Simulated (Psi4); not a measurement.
# doublet [B2H4F2]+: levels of theory compared

Aim: a comparison of 3 runs (UHF/3-21G, UB3LYP/6-31G*) of doublet [B2H4F2]+. 

Program for the calculation: Psi4 1.11.

### 1 The structure to begin with

[B2H4F2]+: 8 atoms, total charge +1, spin state doublet. SMILES of the parent species: `[BH2-]1[F+][BH2-][F+]1`. Geometry: relaxed at PBE0-D4/def2-TZVP. That shape belongs to the parent species and isn't relaxed for this state.

Bond lengths: B1–F2 1.538 Å, F2–B3 1.538 Å, B1–F4 1.538 Å, B3–F4 1.538 Å, B1–H5 1.190 Å, B1–H6 1.190 Å, B3–H7 1.190 Å, B3–H8 1.190 Å. Some angles: B1–F2–B3 91.9°, F2–B1–F4 88.1°, F2–B3–F4 88.1°, B1–F4–B3 91.9°, F2–B1–H5 110.0°, F2–B1–H6 110.0°, F4–B1–H5 110.0°, F4–B1–H6 110.0°, F2–B3–H7 110.0°, F2–B3–H8 110.0°.

### 2 Energy and forces at UHF/3-21G (run 1)

b2f2h4.py reads:

```python
import psi4

psi4.set_memory('2200 MB')
psi4.set_num_threads(1)
psi4.core.set_output_file('output.dat', False)

mol = psi4.geometry("""
1 2
B     -0.488000     0.947300    -0.293800
F      0.637300     0.536000     0.670600
B      0.488000    -0.947200     0.293900
F     -0.636800    -0.535900    -0.671100
H     -0.036000     1.557300    -1.210300
H     -1.440200     1.308400     0.322000
H      1.440200    -1.309100    -0.321600
H      0.035400    -1.556800     1.210300
units angstrom
symmetry c1
""")

psi4.set_options({
    'reference': 'uhf',
    'puream': True,
    'e_convergence': 1e-09,
    'd_convergence': 1e-08,
    'scf_type': 'pk',
    'maxiter': 100,
})

energy_value, wavefunction = psi4.gradient("scf/3-21G", molecule=mol, return_wfn=True)
psi4.oeprop(wavefunction, "QUADRUPOLE", "DIPOLE", "LOWDIN_CHARGES")
print('gradient / Eh bohr^-1')
print(energy_value.np.round(6))
print(f'energy = {wavefunction.energy():.10f} Eh')
```

Command:

```console
$ python b2f2h4.py
```

output.dat:

```text
[...]
  Running in c1 symmetry.
[...]
  Nuclear repulsion =  118.500675990828697
[...]
  Multiplicity = 2
[...]
  Nalpha       = 16
  Nbeta        = 15
[...]
    Number of basis functions: 44
[...]
   @UHF iter   1:  -248.78931886694818   -5.64486e-01   6.07317e-03 ADIIS/DIIS
[...]
   @UHF iter  16:  -248.84345902724988   -2.27374e-13   7.22799e-09 DIIS
[...]
   @S^2 Observed:                7.654344946E-01
[...]
  @UHF Final Energy:  -248.84345902724988
   => Energetics <=
    Nuclear Repulsion Energy =            118.5006759908286966
    One-Electron Energy =                -570.7339237687334617
    Two-Electron Energy =                 203.3897887506548727
    Total Energy =                       -248.8434590272498781
  UHF NO Occupations:
  HONO-2 :   14  A 1.9974877
  HONO-1 :   15  A 1.9973081
  HONO-0 :   16  A 1.0000000
  LUNO+0 :   17  A 0.0026919
  LUNO+1 :   18  A 0.0025123
[...]
  -Total Gradient:
     Atom            X                  Y                   Z
    ------   -----------------  -----------------  -----------------
       1       -0.006252126589     0.012055819105    -0.003673152461
       2        0.021220768831     0.017733556476     0.022272380245
       3        0.006078785165    -0.011875079907     0.003762486209
       4       -0.021131629014    -0.017832975869    -0.022316223836
       5        0.002742886801    -0.013449915609     0.008124310866
       6        0.010418615814    -0.012097021932    -0.000245621194
       7       -0.010351561562     0.012050820686     0.000203734614
       8       -0.002725739447     0.013414797049    -0.008127914445
[...]
 Multipole Moments:
 ------------------------------------------------------------------------------------
     Multipole            Electronic (a.u.)      Nuclear  (a.u.)        Total (a.u.)
 ------------------------------------------------------------------------------------
 L = 1.  Multiply by 2.5417464519 to convert [e a0] to [Debye]
 Dipole X            :         -0.0000819           -0.0010280           -0.0011100
 Dipole Y            :          0.0017648           -0.0003753            0.0013895
 Dipole Z            :         -0.0006108            0.0007458            0.0001350
 Magnitude           :                                                    0.0017835
 L = 2.  Multiply by 1.3450342976 to convert [e a0^2] to [Debye ang]
 Quadrupole XX       :        -63.9509200           49.4140044          -14.5369155
 Quadrupole XY       :          5.6291472           -8.4198277           -2.7906805
[...]
```

The script printed:

```text
gradient / Eh bohr^-1
[[-0.006252  0.012056 -0.003673]
 [ 0.021221  0.017734  0.022272]
 [ 0.006079 -0.011875  0.003762]
 [-0.021132 -0.017833 -0.022316]
 [ 0.002743 -0.01345   0.008124]
 [ 0.010419 -0.012097 -0.000246]
 [-0.010352  0.012051  0.000204]
 [-0.002726  0.013415 -0.008128]]
energy = -248.8434590272 Eh
```

It took 1.6 s on 1 thread of Intel Xeon 6975P-C (Granite Rapids), shared host; peak memory 0.18 GiB.

### 3 Energy and gradient at UB3LYP/6-31G(d) (spherical functions) (run 2)

run.py reads:

```python
import psi4

psi4.set_memory(2200000000)
psi4.set_num_threads(1)
psi4.set_output_file('output.dat', False)

geom = psi4.geometry("""
1 2
B     -0.488000     0.947300    -0.293800
F      0.637300     0.536000     0.670600
B      0.488000    -0.947200     0.293900
F     -0.636800    -0.535900    -0.671100
H     -0.036000     1.557300    -1.210300
H     -1.440200     1.308400     0.322000
H      1.440200    -1.309100    -0.321600
H      0.035400    -1.556800     1.210300
symmetry c1
no_reorient
no_com
""")

options = {'reference': 'uks', 'puream': True, 'e_convergence': 1e-09, 'd_convergence': 1e-08, 'scf_type': 'pk', 'dft_radial_points': 99, 'dft_spherical_points': 590, 'maxiter': 100}
psi4.set_options(options)

energy_value, wavefunction = psi4.gradient('b3lyp/6-31G*', return_wfn=True)
psi4.oeprop(wavefunction, 'WIBERG_LOWDIN_INDICES', 'DIPOLE', 'MAYER_INDICES', title='B3LYP')
print('gradient / Eh bohr^-1')
print(energy_value.np.round(6))
print(f'energy = {wavefunction.energy():.10f} Eh')
```

Command:

```console
$ python run.py
```

output.dat:

```text
[...]
  Running in c1 symmetry.
[...]
  Nuclear repulsion =  118.500675990828697
[...]
  Multiplicity = 2
[...]
  Nalpha       = 16
  Nbeta        = 15
[...]
    Number of basis functions: 64
[...]
   @UKS iter   1:  -251.41707062291420   -1.56779e-01   2.33728e-03 DIIS/ADIIS
[...]
   @UKS iter  12:  -251.43177636695202   -3.58114e-12   3.26437e-09 DIIS
[...]
   @S^2 Observed:                7.530415966E-01
[...]
  @UKS Final Energy:  -251.43177636695202
   => Energetics <=
    Nuclear Repulsion Energy =            118.5006759908286966
    One-Electron Energy =                -573.2083567442509775
    Two-Electron Energy =                 227.6995893897984047
    DFT Exchange-Correlation Energy =     -24.4236850033281705
    Empirical Dispersion Energy =           0.0000000000000000
    VV10 Nonlocal Energy =                  0.0000000000000000
    Total Energy =                       -251.4317763669520218
  UHF NO Occupations:
  HONO-2 :   14  A 1.9995190
  HONO-1 :   15  A 1.9995166
[...]
  -Total Gradient:
     Atom            X                  Y                   Z
    ------   -----------------  -----------------  -----------------
       1       -0.013657664278     0.026454601576    -0.008152820123
       2        0.008822748308     0.007396226491     0.009241194037
       3        0.013592101422    -0.026462628549     0.008280706668
       4       -0.008793378221    -0.007392055934    -0.009303991929
       5        0.000479972567    -0.011737805741     0.008911120411
       6        0.010686837834    -0.009936259241    -0.002220829959
       7       -0.010663262921     0.009929783463     0.002189918771
       8       -0.000467689688     0.011748083848    -0.008944920980
[...]
 Multipole Moments:
 ------------------------------------------------------------------------------------
     Multipole            Electronic (a.u.)      Nuclear  (a.u.)        Total (a.u.)
 ------------------------------------------------------------------------------------
 L = 1.  Multiply by 2.5417464519 to convert [e a0] to [Debye]
 Dipole X            :         -0.0072789            0.0073699            0.0000910
 Dipole Y            :         -0.0023583            0.0022677           -0.0000906
 Dipole Z            :          0.0070388           -0.0068030            0.0002358
 Magnitude           :                                                    0.0002685
[...]
```

Standard output:

```text
gradient / Eh bohr^-1
[[-0.013658  0.026455 -0.008153]
 [ 0.008823  0.007396  0.009241]
 [ 0.013592 -0.026463  0.008281]
 [-0.008793 -0.007392 -0.009304]
 [ 0.00048  -0.011738  0.008911]
 [ 0.010687 -0.009936 -0.002221]
 [-0.010663  0.00993   0.00219 ]
 [-0.000468  0.011748 -0.008945]]
energy = -251.4317763670 Eh
```

It took 17 s on 1 thread of Intel Xeon 6975P-C (Granite Rapids), shared host; peak memory 1 GiB.

### 4 The energy at UB3LYP/6-31G(d) (Cartesian functions) (run 3)

input.dat reads:

```
memory 2200 MB

molecule {
  1 2
  B
  F 1 1.53803
  B 2 1.537555 1 91.90819
  F 1 1.537654 2 88.09232 3 -0.02888
  H 1 1.190116 4 110.01073 3 110.64568
  H 1 1.190079 5 123.15035 4 -132.28927
  H 3 1.190167 2 110.01955 1 110.63942
  H 3 1.190062 7 123.14405 2 -132.31119
  symmetry c1
  no_reorient
  no_com
}

set {
  reference            uks
  puream               false
  e_convergence        1e-09
  d_convergence        1e-08
  scf_type             pk
  dft_radial_points    99
  dft_spherical_points 590
  maxiter              100
}

result, w = energy('b3lyp/6-31G*', return_wfn=True)
oeprop(w, 'DIPOLE', 'WIBERG_LOWDIN_INDICES', 'MULLIKEN_CHARGES')
```

Command:

```console
$ psi4 input.dat output.dat -n 1
```

output.dat:

```text
[...]
  Running in c1 symmetry.
[...]
  Nuclear repulsion =  118.500659089444312
[...]
  Multiplicity = 2
[...]
  Nalpha       = 16
  Nbeta        = 15
[...]
    Number of basis functions: 68
[...]
   @UKS iter   1:  -251.41930592084958   -1.62911e-01   2.24573e-03 DIIS/ADIIS
[...]
   @UKS iter  12:  -251.43446762305589   -3.21165e-12   3.77618e-09 DIIS
[...]
   @S^2 Observed:                7.530410416E-01
[...]
  @UKS Final Energy:  -251.43446762305589
   => Energetics <=
    Nuclear Repulsion Energy =            118.5006590894443121
    One-Electron Energy =                -573.1756122740939645
    Two-Electron Energy =                 227.6417667512209846
    DFT Exchange-Correlation Energy =     -24.4012811896272233
    Empirical Dispersion Energy =           0.0000000000000000
    VV10 Nonlocal Energy =                  0.0000000000000000
    Total Energy =                       -251.4344676230558946
  UHF NO Occupations:
  HONO-2 :   14  A 1.9995190
  HONO-1 :   15  A 1.9995172
[...]
 Multipole Moments:
 ------------------------------------------------------------------------------------
     Multipole            Electronic (a.u.)      Nuclear  (a.u.)        Total (a.u.)
 ------------------------------------------------------------------------------------
 L = 1.  Multiply by 2.5417464519 to convert [e a0] to [Debye]
 Dipole X            :          0.0007982           -0.0012797           -0.0004816
 Dipole Y            :          0.0002234           -0.0002850           -0.0000616
 Dipole Z            :          0.0004009           -0.0001841            0.0002168
 Magnitude           :                                                    0.0005317
[...]
  Mulliken Charges: (a.u.)
   Center  Symbol    Alpha    Beta     Spin     Total
       1     B     2.36930  2.29243  0.07687  0.33827
       2     F     4.64607  4.52719  0.11887 -0.17326
       3     B     2.36931  2.29240  0.07691  0.33829
       4     F     4.64610  4.52718  0.11893 -0.17328
       5     H     0.49229  0.34024  0.15205  0.16747
       6     H     0.49230  0.34021  0.15209  0.16749
       7     H     0.49232  0.34018  0.15214  0.16750
       8     H     0.49231  0.34018  0.15213  0.16751
   Total alpha = 16.00000, Total beta = 15.00000, Total charge =  1.00000
[...]
```

Run time: 15 s. Hardware: 1 thread of Intel Xeon 6975P-C (Granite Rapids), shared host; peak memory 1.1 GiB.

### 5 All runs side by side

| run | level | integration grid | task | energy (Eh) | HOMO energy (eV) | LUMO energy (eV) | ⟨S²⟩ | wall time |
| --- | --- | --- | --- | --- | --- | --- | --- | --- |
| 1 | UHF/3-21G | – | gradient | -248.843459 | -18.49 | -12.25 | 0.765 | 1.6 s |
| 2 | UB3LYP/6-31G* (spherical functions) | 99 radial × 590 angular | gradient | -251.431776 | -16.29 | -14.14 | 0.753 | 17 s |
| 3 | UB3LYP/6-31G* (Cartesian functions) | 99 radial × 590 angular | energy | -251.434468 | -16.29 | -14.14 | 0.753 | 15 s |

### 6 Results

| quantity | value |
| --- | --- |
| run 3: total energy | -251.43447 Eh |
| run 3: HOMO energy (highest over α and β) | -16.29 eV |
| run 3: LUMO energy (lowest over α and β) | -14.14 eV |
| run 3: ⟨S²⟩ | 0.753 |

All runs together took 33 s, the longest 17 s.
